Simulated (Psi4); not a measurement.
# SeO (SMILES O=[Se]): UB3LYP5/STO-6G (DKH3, density fitting, IEF-PCM tetrahydrofuran)

Aim: the energy change on altering one bond length of SeO at UB3LYP5/STO-6G (DKH3, density fitting, IEF-PCM tetrahydrofuran), from 2 runs. 

The calculation is run with Psi4 1.11.

6 further runs of the same task are left out: 4 for a known fault of the program, 2 that didn't finish.

### Step 1. The structure to begin with

The species is SeO (2 atoms), meant as a triplet with charge 0. As SMILES, `O=[Se]`. Geometry: a GFN2-xTB relaxation, a rough one for these elements and not checked as a minimum.

Bond lengths: O1–Se2 1.604 Å.

### Step 2. The energy at UB3LYP5/STO-6G (DKH3, density fitting, IEF-PCM tetrahydrofuran)

File input.dat:

```
memory 1.6 GB

molecule {
  0 3
  O      0.000000     0.000000     0.000000
  Se     0.000000     0.000000     1.604210
  units angstrom
  symmetry c1
  no_reorient
  no_com
}

set {
  reference    uks
  scf_type     df
  relativistic dkh
  dkh_order    3
  pcm          true
}

pcm = {
  Units = Angstrom
  Medium {
    SolverType = IEFPCM
    Solvent = THF
  }
  Cavity {
    Type = GePol
    RadiiSet = UFF
    Scaling = False
    Area = 0.5
    Mode = Implicit
  }
}

energy('b3lyp5/STO-6G')
print_variables()
```

Launch:

```sh
$ psi4 -i input.dat -o output.dat -n 1
```

output.dat:

```text
[...]
  Running in c1 symmetry.
[...]
  Nuclear repulsion =   89.724039435136305
[...]
  Multiplicity = 3
[...]
  Nalpha       = 22
  Nbeta        = 20
[...]
    Number of basis functions: 23
[...]
   @DF-UKS iter   1: -2486.82201325902042   -1.70580e+00   1.96422e-02 ADIIS/DIIS
[...]
   @DF-UKS iter   8: -2486.97711482542854   -4.97039e-10   2.70099e-07 DIIS
[...]
   @S^2 Observed:                2.001124652E+00
[...]
    Orbital Energies [Eh]
    ---------------------
    Alpha Occupied:
       1A   -458.979353     2A    -58.714821     3A    -52.231764
       4A    -52.229250     5A    -52.229250     6A    -19.197563
       7A     -7.433496     8A     -5.323554     9A     -5.310663
      10A     -5.310663    11A     -1.208714    12A     -1.187133
      13A     -1.187133    14A     -1.177392    15A     -1.177391
      16A     -1.002839    17A     -0.532785    18A     -0.341011
      19A     -0.341011    20A     -0.318791    21A     -0.143722
      22A     -0.143722
    Alpha Virtual:
      23A      0.195657
[...]
  @DF-UKS Final Energy: -2486.97711482542854
   => Energetics <=
    Nuclear Repulsion Energy =             89.7240394351363051
    One-Electron Energy =               -3647.8024925881113631
    Two-Electron Energy =                1148.9683381323379763
    DFT Exchange-Correlation Energy =     -77.8663252053958246
    Empirical Dispersion Energy =           0.0000000000000000
    VV10 Nonlocal Energy =                  0.0000000000000000
    PCM Polarization Energy =              -0.0006745993950264
    Total Energy =                      -2486.9771148254280888
[...]
 Multipole Moments:
 ------------------------------------------------------------------------------------
     Multipole            Electronic (a.u.)      Nuclear  (a.u.)        Total (a.u.)
 ------------------------------------------------------------------------------------
 L = 1.  Multiply by 2.5417464519 to convert [e a0] to [Debye]
 Dipole X            :          0.0000000            0.0000000            0.0000000
 Dipole Y            :          0.0000000            0.0000000            0.0000000
 Dipole Z            :       -102.9561799          103.0715966            0.1154167
 Magnitude           :                                                    0.1154167
[...]
```

Run time: 5.1 s. Hardware: 1 thread of AMD EPYC 7R43 (Zen 3), shared host; peak memory 0.23 GiB.

### Step 3. The distorted shape at the same level

File ose.py:

```python
import psi4

psi4.set_memory(1600000000)
psi4.set_num_threads(1)
psi4.set_output_file('output.dat', False)

m = psi4.geometry("""
0 3
O
Se 1 1.646512
symmetry c1
no_reorient
no_com
""")

psi4.set_options(dict(reference='uks', scf_type='df', relativistic='dkh', dkh_order=3, pcm=True))
psi4.pcm_helper("""
  Units = Angstrom
  Medium {
    SolverType = IEFPCM
    Solvent = THF
  }
  Cavity {
    Type = GePol
    RadiiSet = UFF
    Scaling = False
    Area = 0.5
    Mode = Implicit
  }
""")

result = psi4.energy("b3lyp5/STO-6G")
print('E =', round(result, 9))
for k, v in sorted(psi4.core.scalar_variables().items()):
    print(f'{k:45s} {v:18.10f}')
```

Launch:

```sh
$ python ose.py
```

output.dat:

```text
[...]
  Running in c1 symmetry.
[...]
  Nuclear repulsion =   87.418859566307447
[...]
  Multiplicity = 3
[...]
  Nalpha       = 22
  Nbeta        = 20
[...]
    Number of basis functions: 23
[...]
   @DF-UKS iter   1: -2486.79785392625081   -1.75125e+00   2.08355e-02 ADIIS/DIIS
[...]
   @DF-UKS iter   8: -2486.98363529807966   -6.50743e-09   2.19501e-07 DIIS
[...]
   @S^2 Observed:                2.001217464E+00
[...]
    Orbital Energies [Eh]
    ---------------------
    Alpha Occupied:
       1A   -458.971715     2A    -58.707126     3A    -52.224051
       4A    -52.221549     5A    -52.221549     6A    -19.203035
       7A     -7.426785     8A     -5.316577     9A     -5.304091
      10A     -5.304091    11A     -1.197111    12A     -1.180133
      13A     -1.180133    14A     -1.170730    15A     -1.170729
      16A     -0.992354    17A     -0.536373    18A     -0.333281
      19A     -0.333281    20A     -0.318138    21A     -0.148641
      22A     -0.148641
    Alpha Virtual:
      23A      0.175908
[...]
  @DF-UKS Final Energy: -2486.98363529807966
   => Energetics <=
    Nuclear Repulsion Energy =             87.4188595663074466
    One-Electron Energy =               -3643.4594119674297872
    Two-Electron Energy =                1146.9092972609200842
    DFT Exchange-Correlation Energy =     -77.8517940620352249
    Empirical Dispersion Energy =           0.0000000000000000
    VV10 Nonlocal Energy =                  0.0000000000000000
    PCM Polarization Energy =              -0.0005860958424207
    Total Energy =                      -2486.9836352980796619
[...]
 Multipole Moments:
 ------------------------------------------------------------------------------------
     Multipole            Electronic (a.u.)      Nuclear  (a.u.)        Total (a.u.)
 ------------------------------------------------------------------------------------
 L = 1.  Multiply by 2.5417464519 to convert [e a0] to [Debye]
 Dipole X            :         -0.0000000            0.0000000           -0.0000000
 Dipole Y            :          0.0000000            0.0000000            0.0000000
 Dipole Z            :          3.1886041           -3.0982741            0.0903301
 Magnitude           :                                                    0.0903301
[...]
```

Standard output:

```text
E = -2486.983635298
CURRENT ENERGY                                  -2486.9836352981
CURRENT REFERENCE ENERGY                        -2486.9836352981
DD SOLVATION ENERGY                                 0.0000000000
DFT FUNCTIONAL TOTAL ENERGY                     -2486.9830492022
DFT TOTAL ENERGY                                -2486.9830492022
DFT VV10 ENERGY                                     0.0000000000
DFT XC ENERGY                                     -77.8517940620
GRID ELECTRONS ALPHA                               22.0000030585
GRID ELECTRONS BETA                                20.0000008153
GRID ELECTRONS TOTAL                               42.0000038737
NUCLEAR REPULSION ENERGY                           87.4188595663
ONE-ELECTRON ENERGY                             -3643.4594119674
PCM POLARIZATION ENERGY                            -0.0005860958
PE ENERGY                                           0.0000000000
SCF ITERATION ENERGY                            -2486.9836352981
SCF ITERATIONS                                      8.0000000000
SCF TOTAL ENERGY                                -2486.9836352981
TWO-ELECTRON ENERGY                              1146.9092972609
XC GRID RADIAL POINTS                              75.0000000000
XC GRID SPHERICAL POINTS                          302.0000000000
XC GRID TOTAL POINTS                            40993.0000000000
```

It took 5.4 s on 1 thread of AMD EPYC 7R43 (Zen 3), shared host; peak memory 0.23 GiB.

### Step 4. Results

At UB3LYP5/STO-6G (DKH3, density fitting, IEF-PCM tetrahydrofuran):

| quantity | value |
| --- | --- |
| first shape: total energy | -2486.97711 Eh |
| first shape: dipole moment | 0.29 D |
| first shape: HOMO energy (highest over α and β) | -3.91 eV |
| first shape: LUMO energy (lowest over α and β) | 0.10 eV |
| first shape: solvent term in the energy | -1.8 kJ/mol |
| first shape: ⟨S²⟩ | 2.001 |
| distorted shape: total energy | -2486.98364 Eh |
| distorted shape: dipole moment | 0.23 D |
| distorted shape: HOMO energy (highest over α and β) | -4.04 eV |
| distorted shape: LUMO energy (lowest over α and β) | -0.08 eV |
| distorted shape: solvent term in the energy | -1.5 kJ/mol |
| distorted shape: ⟨S²⟩ | 2.001 |
| energy change with the O1–Se2 bond stretched from 1.604 to 1.647 Å | -0.177 eV |

With the O1–Se2 bond stretched from 1.604 to 1.647 Å the energy falls by 0.18 eV (17.1 kJ/mol). The first shape isn't relaxed at this level, so the change isn't measured from a minimum. The minimal basis adds a large error of its own. The basis (first shape) was contracted for non-relativistic atoms, which limits what the relativistic Hamiltonian can do in the core. The basis (distorted shape) was contracted for non-relativistic atoms, which limits what the relativistic Hamiltonian can do in the core.
